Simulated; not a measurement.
# Shell filling in a jellium sphere with rs = 3.93 bohr, N = 36 to 39

Aim: add electrons one at a time to a jellium sphere with rs = 3.93 bohr, try the lowest free levels for each, keep the configuration of least energy, and see where shells close. The background charge grows with the count, so each cluster is neutral; its cation and anion are computed too.

Method: non-relativistic spin-polarised Kohn-Sham, LDA (Slater exchange, Perdew-Wang correlation), spherically averaged shells; computed with a radial solver, version 2.

### 1 The system

```
well                     : a jellium sphere with rs = 3.93 bohr
functional               : LDA (Slater exchange, Perdew-Wang correlation)
levels                   : named by radial order: 1s, 1p, 1d, 2s, 1f and so on
units                    : hartree and bohr; summary energies in eV
configuration carried in : 1s2 1p6 1d10 2s2 1f14 2p(up 1, down 0) (N = 35, energy -2.457834)
```

The runs follow, count by count.

### 2 36 electrons

Trying: add 2p up. The run's settings:

```ini
kind = jellium
xc = PW
rs = 3.93  # bohr
electrons = 36
background = 36  # e
configuration = 1s2 1p6 1d10 2s2 1f14 2p(up 2, down 0)
```

The run is started by

```console
$ python run_model.py task.json out
```

task.json names the series; the program runs every candidate in turn, and a move starts from the lowest state found so far. In the records, mag is the spin moment and err the last SCF error.

Main fields of the result record, rounded:

```text
{
  "status": "converged",
  "energy_total [hartree]": -2.52992006,
  "energy_kinetic [hartree]": 2.382315,
  "energy_external [hartree]": -118.7271,
  "energy_hartree [hartree]": 58.86425,
  "energy_xc [hartree]": -4.972755,
  "energy_background [hartree]": 59.92337,
  "orbitals [level, occupation, hartree, mean radius in bohr]": [
    ["1s up", 1, -0.202055, 7.42938],
    ["1p up", 3, -0.178664, 9.03494],
    ["1d up", 5, -0.150659, 10.042],
    ["2s up", 1, -0.141043, 8.10106],
    ["1f up", 7, -0.118086, 10.8028],
    ["2p up", 2, -0.100525, 9.07496],
    ["1s down", 1, -0.196515, 7.86303],
    ["1p down", 3, -0.17564, 9.22414],
    ["1d down", 5, -0.148788, 10.1054],
    ["2s down", 1, -0.134215, 7.8476],
    ["1f down", 7, -0.11663, 10.8137]
  ],
  "r2_mean [bohr^2]": 105.753,
  "mag [bohr magneton]": 2,
  "err": 1.5e-09,
  "spill_out [electrons]": 4.288126
}
```

Trying: add 2p down. Changed: configuration = 1s2 1p6 1d10 2s2 1f14 2p(up 1, down 1).

Result:

```text
{
  "status": "converged",
  "energy_total [hartree]": -2.52662039,
  "energy_kinetic [hartree]": 2.380062,
  "energy_external [hartree]": -118.7208,
  "energy_hartree [hartree]": 58.85847,
  "energy_xc [hartree]": -4.967706,
  "energy_background [hartree]": 59.92337,
  "orbitals [level, occupation, hartree, mean radius in bohr]": [
    ["1s up", 1, -0.199503, 7.63042],
    ["1p up", 3, -0.177319, 9.12753],
    ["1d up", 5, -0.149882, 10.0736],
    ["2s up", 1, -0.138145, 7.97309],
    ["1f up", 7, -0.117516, 10.8086],
    ["2p up", 1, -0.0975574, 9.11615],
    ["1s down", 1, -0.199503, 7.63042],
    ["1p down", 3, -0.177319, 9.12753],
    ["1d down", 5, -0.149882, 10.0736],
    ["2s down", 1, -0.138145, 7.97309],
    ["1f down", 7, -0.117516, 10.8086],
    ["2p down", 1, -0.0975574, 9.11615]
  ],
  "r2_mean [bohr^2]": 105.7831,
  "mag [bohr magneton]": 0,
  "err": 7.7e-10,
  "spill_out [electrons]": 4.299753
}
```

Trying: add 1g up. Changed: configuration = 1s2 1p6 1d10 2s2 1f14 2p(up 1, down 0) 1g(up 1, down 0).

Result:

```text
{
  "status": "converged",
  "energy_total [hartree]": -2.50991064,
  "energy_kinetic [hartree]": 2.408968,
  "energy_external [hartree]": -118.7323,
  "energy_hartree [hartree]": 58.87104,
  "energy_xc [hartree]": -4.98095,
  "energy_background [hartree]": 59.92337,
  "orbitals [level, occupation, hartree, mean radius in bohr]": [
    ["1s up", 1, -0.203445, 7.2218],
    ["1p up", 3, -0.178761, 8.96262],
    ["1d up", 5, -0.150308, 10.0124],
    ["2s up", 1, -0.143163, 8.13525],
    ["1f up", 7, -0.117542, 10.7893],
    ["2p up", 1, -0.101566, 9.03437],
    ["1g up", 1, -0.0807392, 11.4731],
    ["1s down", 1, -0.199726, 7.38466],
    ["1p down", 3, -0.176078, 9.0222],
    ["1d down", 5, -0.147992, 10.0212],
    ["2s down", 1, -0.138975, 8.02576],
    ["1f down", 7, -0.115281, 10.7841]
  ],
  "r2_mean [bohr^2]": 105.7108,
  "mag [bohr magneton]": 2,
  "err": 1.7e-10,
  "spill_out [electrons]": 4.216969
}
```

Trying: move 2p up to 2p down: the same state as a run above.

The cation, at the same background. Changed: electrons = 35, configuration = 1s2 1p6 1d10 2s2 1f14 2p(up 1, down 0).

Result:

```text
{
  "status": "converged",
  "energy_total [hartree]": -2.39486499,
  "energy_kinetic [hartree]": 2.349306,
  "energy_external [hartree]": -116.1383,
  "energy_hartree [hartree]": 56.33194,
  "energy_xc [hartree]": -4.86113,
  "energy_background [hartree]": 59.92337,
  "orbitals [level, occupation, hartree, mean radius in bohr]": [
    ["1s up", 1, -0.273793, 7.2402],
    ["1p up", 3, -0.249213, 8.92133],
    ["1d up", 5, -0.220497, 9.93292],
    ["2s up", 1, -0.212419, 8.00351],
    ["1f up", 7, -0.187209, 10.6759],
    ["2p up", 1, -0.169891, 8.85428],
    ["1s down", 1, -0.270588, 7.48286],
    ["1p down", 3, -0.247543, 9.02881],
    ["1d down", 5, -0.219507, 9.9686],
    ["2s down", 1, -0.208842, 7.84911],
    ["1f down", 7, -0.186459, 10.6828]
  ],
  "r2_mean [bohr^2]": 103.0499,
  "mag [bohr magneton]": 1,
  "err": 1.9e-09,
  "spill_out [electrons]": 3.596423
}
```

The anion, at the same background. Changed: electrons = 37, configuration = 1s2 1p6 1d10 2s2 1f14 2p(up 3, down 0).

Result:

```text
{
  "status": "converged",
  "energy_total [hartree]": -2.5966165,
  "energy_kinetic [hartree]": 2.406966,
  "energy_external [hartree]": -121.2347,
  "energy_hartree [hartree]": 61.38746,
  "energy_xc [hartree]": -5.079674,
  "energy_background [hartree]": 59.92337,
  "orbitals [level, occupation, hartree, mean radius in bohr]": [
    ["1s up", 1, -0.132538, 7.60607],
    ["1p up", 3, -0.110194, 9.14365],
    ["1d up", 5, -0.0828453, 10.1484],
    ["2s up", 1, -0.0718336, 8.21088],
    ["1f up", 7, -0.0509481, 10.9334],
    ["2p up", 3, -0.0332726, 9.35273],
    ["1s down", 1, -0.125285, 8.1836],
    ["1p down", 3, -0.106064, 9.39496],
    ["1d down", 5, -0.0801958, 10.233],
    ["2s down", 1, -0.0621629, 7.9112],
    ["1f down", 7, -0.048836, 10.9454]
  ],
  "r2_mean [bohr^2]": 108.6992,
  "mag [bohr magneton]": 3,
  "err": 1.2e-10,
  "spill_out [electrons]": 5.073878
}
```

| candidate | configuration | above the lowest (eV) |
| --- | --- | --- |
| add 2p up | 1s2 1p6 1d10 2s2 1f14 2p(up 2, down 0) | lowest |
| add 2p down | 1s2 1p6 1d10 2s2 1f14 2p(up 1, down 1) | 0.0898 |
| add 1g up | 1s2 1p6 1d10 2s2 1f14 2p(up 1, down 0) 1g(up 1, down 0) | 0.544 |
| move 2p up to 2p down | 1s2 1p6 1d10 2s2 1f14 2p(up 1, down 1) | 0.0898 |

The series goes on from 1s2 1p6 1d10 2s2 1f14 2p(up 2, down 0).

From the same record, its empty bound levels (hartree) and its density (bohr, e/bohr³):

```text
empty: [["1g up", -0.081376], ["2d up", -0.058646], ["3s up", -0.053406], ["2p down", -0.093915], ["1g down", -0.079995], ["2d down", -0.054242], ["3s down", -0.049628]]
r: [0.4113, 1.445, 2.479, 3.512, 4.546, 5.58, 6.613, 7.647, 8.68, 9.714, 10.75, 11.78, 12.81, 13.85, 14.88, 15.92, 16.95, 17.98, 19.02, 20.05]
n: [0.004313, 0.004288, 0.004192, 0.003992, 0.003745, 0.003608, 0.003724, 0.004082, 0.004452, 0.004475, 0.003877, 0.002755, 0.001564, 0.0007237, 0.0002971, 0.0001116, 4.011e-05, 1.397e-05, 4.717e-06, 1.592e-06]
```

### 3 N = 37

Trying: add 2p up. The run's settings:

```ini
kind = jellium
xc = PW
rs = 3.93  # bohr
electrons = 37
background = 37  # e
configuration = 1s2 1p6 1d10 2s2 1f14 2p(up 3, down 0)
```

Main fields of the result record, rounded:

```text
{
  "status": "converged",
  "energy_total [hartree]": -2.60321921,
  "energy_kinetic [hartree]": 2.443562,
  "energy_external [hartree]": -124.2743,
  "energy_hartree [hartree]": 61.61334,
  "energy_xc [hartree]": -5.109048,
  "energy_background [hartree]": 62.7232,
  "orbitals [level, occupation, hartree, mean radius in bohr]": [
    ["1s up", 1, -0.202287, 7.65835],
    ["1p up", 3, -0.180251, 9.1671],
    ["1d up", 5, -0.15305, 10.1408],
    ["2s up", 1, -0.141502, 8.1183],
    ["1f up", 7, -0.121112, 10.8842],
    ["2p up", 3, -0.10227, 9.12584],
    ["1s down", 1, -0.194954, 8.24867],
    ["1p down", 3, -0.176059, 9.42165],
    ["1d down", 5, -0.150355, 10.2282],
    ["2s down", 1, -0.131413, 7.80243],
    ["1f down", 7, -0.118978, 10.9]
  ],
  "r2_mean [bohr^2]": 107.705,
  "mag [bohr magneton]": 3,
  "err": 1.9e-09,
  "spill_out [electrons]": 4.443187
}
```

Trying: add 2p down. Changed: configuration = 1s2 1p6 1d10 2s2 1f14 2p(up 2, down 1).

Result:

```text
{
  "status": "converged",
  "energy_total [hartree]": -2.59695951,
  "energy_kinetic [hartree]": 2.439556,
  "energy_external [hartree]": -124.2628,
  "energy_hartree [hartree]": 61.60272,
  "energy_xc [hartree]": -5.09967,
  "energy_background [hartree]": 62.7232,
  "orbitals [level, occupation, hartree, mean radius in bohr]": [
    ["1s up", 1, -0.200219, 7.82975],
    ["1p up", 3, -0.179148, 9.24838],
    ["1d up", 5, -0.15243, 10.1696],
    ["2s up", 1, -0.139058, 8.00591],
    ["1f up", 7, -0.120677, 10.8901],
    ["2p up", 2, -0.0997288, 9.159],
    ["1s down", 1, -0.197769, 8.02824],
    ["1p down", 3, -0.177757, 9.33317],
    ["1d down", 5, -0.151538, 10.1985],
    ["2s down", 1, -0.13572, 7.89768],
    ["1f down", 7, -0.11997, 10.8952],
    ["2p down", 1, -0.0966058, 9.21751]
  ],
  "r2_mean [bohr^2]": 107.7583,
  "mag [bohr magneton]": 1,
  "err": 1.4e-09,
  "spill_out [electrons]": 4.463957
}
```

Trying: add 1g up. Changed: configuration = 1s2 1p6 1d10 2s2 1f14 2p(up 2, down 0) 1g(up 1, down 0).

Result:

```text
{
  "status": "converged",
  "energy_total [hartree]": -2.5849405,
  "energy_kinetic [hartree]": 2.469352,
  "energy_external [hartree]": -124.2838,
  "energy_hartree [hartree]": 61.62252,
  "energy_xc [hartree]": -5.116164,
  "energy_background [hartree]": 62.7232,
  "orbitals [level, occupation, hartree, mean radius in bohr]": [
    ["1s up", 1, -0.203617, 7.43941],
    ["1p up", 3, -0.180301, 9.08663],
    ["1d up", 5, -0.152617, 10.1074],
    ["2s up", 1, -0.143699, 8.15754],
    ["1f up", 7, -0.120466, 10.8691],
    ["2p up", 2, -0.103411, 9.08026],
    ["1g up", 1, -0.0842025, 11.5381],
    ["1s down", 1, -0.197375, 7.81036],
    ["1p down", 3, -0.176208, 9.23731],
    ["1d down", 5, -0.149426, 10.1486],
    ["2s down", 1, -0.136237, 7.93276],
    ["1f down", 7, -0.117539, 10.871]
  ],
  "r2_mean [bohr^2]": 107.6449,
  "mag [bohr magneton]": 3,
  "err": 3.2e-10,
  "spill_out [electrons]": 4.363597
}
```

Trying: move 2p up to 2p down: the same state as a run above.

The cation, at the same background. Changed: electrons = 36, configuration = 1s2 1p6 1d10 2s2 1f14 2p(up 2, down 0).

Result:

```text
{
  "status": "converged",
  "energy_total [hartree]": -2.46663176,
  "energy_kinetic [hartree]": 2.411994,
  "energy_external [hartree]": -121.6401,
  "energy_hartree [hartree]": 59.03384,
  "energy_xc [hartree]": -4.995587,
  "energy_background [hartree]": 62.7232,
  "orbitals [level, occupation, hartree, mean radius in bohr]": [
    ["1s up", 1, -0.273381, 7.464],
    ["1p up", 3, -0.250207, 9.04943],
    ["1d up", 5, -0.222298, 10.0321],
    ["2s up", 1, -0.212333, 8.02757],
    ["1f up", 7, -0.189669, 10.7609],
    ["2p up", 2, -0.17122, 8.90781],
    ["1s down", 1, -0.267781, 7.90686],
    ["1p down", 3, -0.247148, 9.24069],
    ["1d down", 5, -0.220404, 10.0969],
    ["2s down", 1, -0.205273, 7.76318],
    ["1f down", 7, -0.188203, 10.7738]
  ],
  "r2_mean [bohr^2]": 105.0176,
  "mag [bohr magneton]": 2,
  "err": 1.6e-09,
  "spill_out [electrons]": 3.743437
}
```

The anion, at the same background. Changed: electrons = 38, configuration = 1s2 1p6 1d10 2s2 1f14 2p(up 3, down 1).

Result:

```text
{
  "status": "converged",
  "energy_total [hartree]": -2.66336577,
  "energy_kinetic [hartree]": 2.461214,
  "energy_external [hartree]": -126.8068,
  "energy_hartree [hartree]": 64.16337,
  "energy_xc [hartree]": -5.204305,
  "energy_background [hartree]": 62.7232,
  "orbitals [level, occupation, hartree, mean radius in bohr]": [
    ["1s up", 1, -0.131893, 7.97461],
    ["1p up", 3, -0.111581, 9.34615],
    ["1d up", 5, -0.085417, 10.2701],
    ["2s up", 1, -0.0710128, 8.12873],
    ["1f up", 7, -0.054278, 11.0137],
    ["2p up", 3, -0.0334933, 9.43131],
    ["1s down", 1, -0.127552, 8.32959],
    ["1p down", 3, -0.109024, 9.49831],
    ["1d down", 5, -0.083726, 10.3221],
    ["2s down", 1, -0.0646998, 7.95995],
    ["1f down", 7, -0.0529114, 11.0216],
    ["2p down", 1, -0.0278188, 9.58137]
  ],
  "r2_mean [bohr^2]": 110.7294,
  "mag [bohr magneton]": 2,
  "err": 9e-10,
  "spill_out [electrons]": 5.26588
}
```

| candidate | configuration | above the lowest (eV) |
| --- | --- | --- |
| add 2p up | 1s2 1p6 1d10 2s2 1f14 2p(up 3, down 0) | lowest |
| add 2p down | 1s2 1p6 1d10 2s2 1f14 2p(up 2, down 1) | 0.170 |
| add 1g up | 1s2 1p6 1d10 2s2 1f14 2p(up 2, down 0) 1g(up 1, down 0) | 0.497 |
| move 2p up to 2p down | 1s2 1p6 1d10 2s2 1f14 2p(up 2, down 1) | 0.170 |

Lowest: 1s2 1p6 1d10 2s2 1f14 2p(up 3, down 0).

### 4 38 electrons

Trying: add 2p down. The run's settings:

```ini
kind = jellium
xc = PW
rs = 3.93  # bohr
electrons = 38
background = 38  # e
configuration = 1s2 1p6 1d10 2s2 1f14 2p(up 3, down 1)
```

Main fields of the result record, rounded:

```text
{
  "status": "converged",
  "energy_total [hartree]": -2.66854701,
  "energy_kinetic [hartree]": 2.4989,
  "energy_external [hartree]": -129.9072,
  "energy_hartree [hartree]": 64.39978,
  "energy_xc [hartree]": -5.234006,
  "energy_background [hartree]": 65.57395,
  "orbitals [level, occupation, hartree, mean radius in bohr]": [
    ["1s up", 1, -0.200807, 8.03924],
    ["1p up", 3, -0.180834, 9.37491],
    ["1d up", 5, -0.154843, 10.2675],
    ["2s up", 1, -0.139703, 8.03247],
    ["1f up", 7, -0.123699, 10.972],
    ["2p up", 3, -0.101593, 9.20778],
    ["1s down", 1, -0.196448, 8.3985],
    ["1p down", 3, -0.17825, 9.52791],
    ["1d down", 5, -0.153128, 10.3208],
    ["2s down", 1, -0.133146, 7.85628],
    ["1f down", 7, -0.12232, 10.9819],
    ["2p down", 1, -0.0956497, 9.33116]
  ],
  "r2_mean [bohr^2]": 109.7074,
  "mag [bohr magneton]": 2,
  "err": 4.1e-10,
  "spill_out [electrons]": 4.62694
}
```

Trying: add 1g up. Changed: configuration = 1s2 1p6 1d10 2s2 1f14 2p(up 3, down 0) 1g(up 1, down 0).

Result:

```text
{
  "status": "converged",
  "energy_total [hartree]": -2.66108095,
  "energy_kinetic [hartree]": 2.529397,
  "energy_external [hartree]": -129.9374,
  "energy_hartree [hartree]": 64.42645,
  "energy_xc [hartree]": -5.253518,
  "energy_background [hartree]": 65.57395,
  "orbitals [level, occupation, hartree, mean radius in bohr]": [
    ["1s up", 1, -0.203676, 7.6705],
    ["1p up", 3, -0.181714, 9.21817],
    ["1d up", 5, -0.154815, 10.2049],
    ["2s up", 1, -0.143982, 8.17117],
    ["1f up", 7, -0.12328, 10.9496],
    ["2p up", 3, -0.104954, 9.1315],
    ["1g up", 1, -0.0875497, 11.6039],
    ["1s down", 1, -0.195535, 8.20922],
    ["1p down", 3, -0.176431, 9.44064],
    ["1d down", 5, -0.150819, 10.2734],
    ["2s down", 1, -0.133336, 7.87388],
    ["1f down", 7, -0.119715, 10.9581]
  ],
  "r2_mean [bohr^2]": 109.5576,
  "mag [bohr magneton]": 4,
  "err": 4.6e-10,
  "spill_out [electrons]": 4.510217
}
```

Trying: add 1g down. Changed: configuration = 1s2 1p6 1d10 2s2 1f14 2p(up 3, down 0) 1g(up 0, down 1).

Result:

```text
{
  "status": "converged",
  "energy_total [hartree]": -2.65910771,
  "energy_kinetic [hartree]": 2.530116,
  "energy_external [hartree]": -129.9364,
  "energy_hartree [hartree]": 64.42542,
  "energy_xc [hartree]": -5.252183,
  "energy_background [hartree]": 65.57395,
  "orbitals [level, occupation, hartree, mean radius in bohr]": [
    ["1s up", 1, -0.203114, 7.59576],
    ["1p up", 3, -0.180719, 9.17201],
    ["1d up", 5, -0.153545, 10.1807],
    ["2s up", 1, -0.143257, 8.21497],
    ["1f up", 7, -0.121857, 10.9401],
    ["2p up", 3, -0.104333, 9.15382],
    ["1s down", 1, -0.19638, 8.27986],
    ["1p down", 3, -0.177619, 9.47835],
    ["1d down", 5, -0.152221, 10.2934],
    ["2s down", 1, -0.133979, 7.8417],
    ["1f down", 7, -0.121242, 10.966],
    ["1g down", 1, -0.0856221, 11.5934]
  ],
  "r2_mean [bohr^2]": 109.5612,
  "mag [bohr magneton]": 2,
  "err": 4.8e-10,
  "spill_out [electrons]": 4.508201
}
```

Trying: move 2p down to 1g up: the same state as a run above.

Trying: move 2p down to 1g down: the same state as a run above.

Trying: move 2p up to 2p down. Changed: configuration = 1s2 1p6 1d10 2s2 1f14 2p(up 2, down 2).

Result:

```text
{
  "status": "converged",
  "energy_total [hartree]": -2.665578,
  "energy_kinetic [hartree]": 2.497096,
  "energy_external [hartree]": -129.902,
  "energy_hartree [hartree]": 64.39498,
  "energy_xc [hartree]": -5.229629,
  "energy_background [hartree]": 65.57395,
  "orbitals [level, occupation, hartree, mean radius in bohr]": [
    ["1s up", 1, -0.198785, 8.20929],
    ["1p up", 3, -0.179672, 9.44987],
    ["1d up", 5, -0.154108, 10.2939],
    ["2s up", 1, -0.136842, 7.93803],
    ["1f up", 7, -0.12313, 10.9771],
    ["2p up", 2, -0.0988851, 9.25706],
    ["1s down", 1, -0.198785, 8.20929],
    ["1p down", 3, -0.179672, 9.44987],
    ["1d down", 5, -0.154108, 10.2939],
    ["2s down", 1, -0.136842, 7.93803],
    ["1f down", 7, -0.12313, 10.9771],
    ["2p down", 2, -0.0988851, 9.25706]
  ],
  "r2_mean [bohr^2]": 109.7306,
  "mag [bohr magneton]": 0,
  "err": 1.1e-09,
  "spill_out [electrons]": 4.636152
}
```

The cation, at the same background. Changed: electrons = 37, configuration = 1s2 1p6 1d10 2s2 1f14 2p(up 3, down 0).

Result:

```text
{
  "status": "converged",
  "energy_total [hartree]": -2.53962394,
  "energy_kinetic [hartree]": 2.474207,
  "energy_external [hartree]": -127.2443,
  "energy_hartree [hartree]": 61.78878,
  "energy_xc [hartree]": -5.132284,
  "energy_background [hartree]": 65.57395,
  "orbitals [level, occupation, hartree, mean radius in bohr]": [
    ["1s up", 1, -0.272885, 7.69996],
    ["1p up", 3, -0.251091, 9.18451],
    ["1d up", 5, -0.224, 10.1334],
    ["2s up", 1, -0.212005, 8.04357],
    ["1f up", 7, -0.192026, 10.8464],
    ["2p up", 3, -0.172251, 8.96586],
    ["1s down", 1, -0.265507, 8.29843],
    ["1p down", 3, -0.24686, 9.44069],
    ["1d down", 5, -0.221276, 10.2225],
    ["2s down", 1, -0.201592, 7.71614],
    ["1f down", 7, -0.189877, 10.8646]
  ],
  "r2_mean [bohr^2]": 106.9625,
  "mag [bohr magneton]": 3,
  "err": 1.8e-09,
  "spill_out [electrons]": 3.89051
}
```

The anion, at the same background. Changed: electrons = 39, configuration = 1s2 1p6 1d10 2s2 1f14 2p(up 3, down 2).

Result:

```text
{
  "status": "converged",
  "energy_total [hartree]": -2.73160696,
  "energy_kinetic [hartree]": 2.516025,
  "energy_external [hartree]": -132.4835,
  "energy_hartree [hartree]": 66.99394,
  "energy_xc [hartree]": -5.332035,
  "energy_background [hartree]": 65.57395,
  "orbitals [level, occupation, hartree, mean radius in bohr]": [
    ["1s up", 1, -0.131485, 8.32693],
    ["1p up", 3, -0.112921, 9.53887],
    ["1d up", 5, -0.0878297, 10.3894],
    ["2s up", 1, -0.0698992, 8.07023],
    ["1f up", 7, -0.0574129, 11.0946],
    ["2p up", 3, -0.0335811, 9.52348],
    ["1s down", 1, -0.129529, 8.48921],
    ["1p down", 3, -0.111727, 9.60815],
    ["1d down", 5, -0.0870177, 10.4135],
    ["2s down", 1, -0.0668098, 8.00174],
    ["1f down", 7, -0.0567488, 11.0985],
    ["2p down", 2, -0.0308705, 9.59968]
  ],
  "r2_mean [bohr^2]": 112.7166,
  "mag [bohr magneton]": 1,
  "err": 1.7e-09,
  "spill_out [electrons]": 5.452702
}
```

| candidate | configuration | above the lowest (eV) |
| --- | --- | --- |
| add 2p down | 1s2 1p6 1d10 2s2 1f14 2p(up 3, down 1) | lowest |
| add 1g up | 1s2 1p6 1d10 2s2 1f14 2p(up 3, down 0) 1g(up 1, down 0) | 0.203 |
| add 1g down | 1s2 1p6 1d10 2s2 1f14 2p(up 3, down 0) 1g(up 0, down 1) | 0.257 |
| move 2p down to 1g up | 1s2 1p6 1d10 2s2 1f14 2p(up 3, down 0) 1g(up 1, down 0) | 0.203 |
| move 2p down to 1g down | 1s2 1p6 1d10 2s2 1f14 2p(up 3, down 0) 1g(up 0, down 1) | 0.257 |
| move 2p up to 2p down | 1s2 1p6 1d10 2s2 1f14 2p(up 2, down 2) | 0.0808 |

Kept: 1s2 1p6 1d10 2s2 1f14 2p(up 3, down 1).

[end of part 1 of 2]
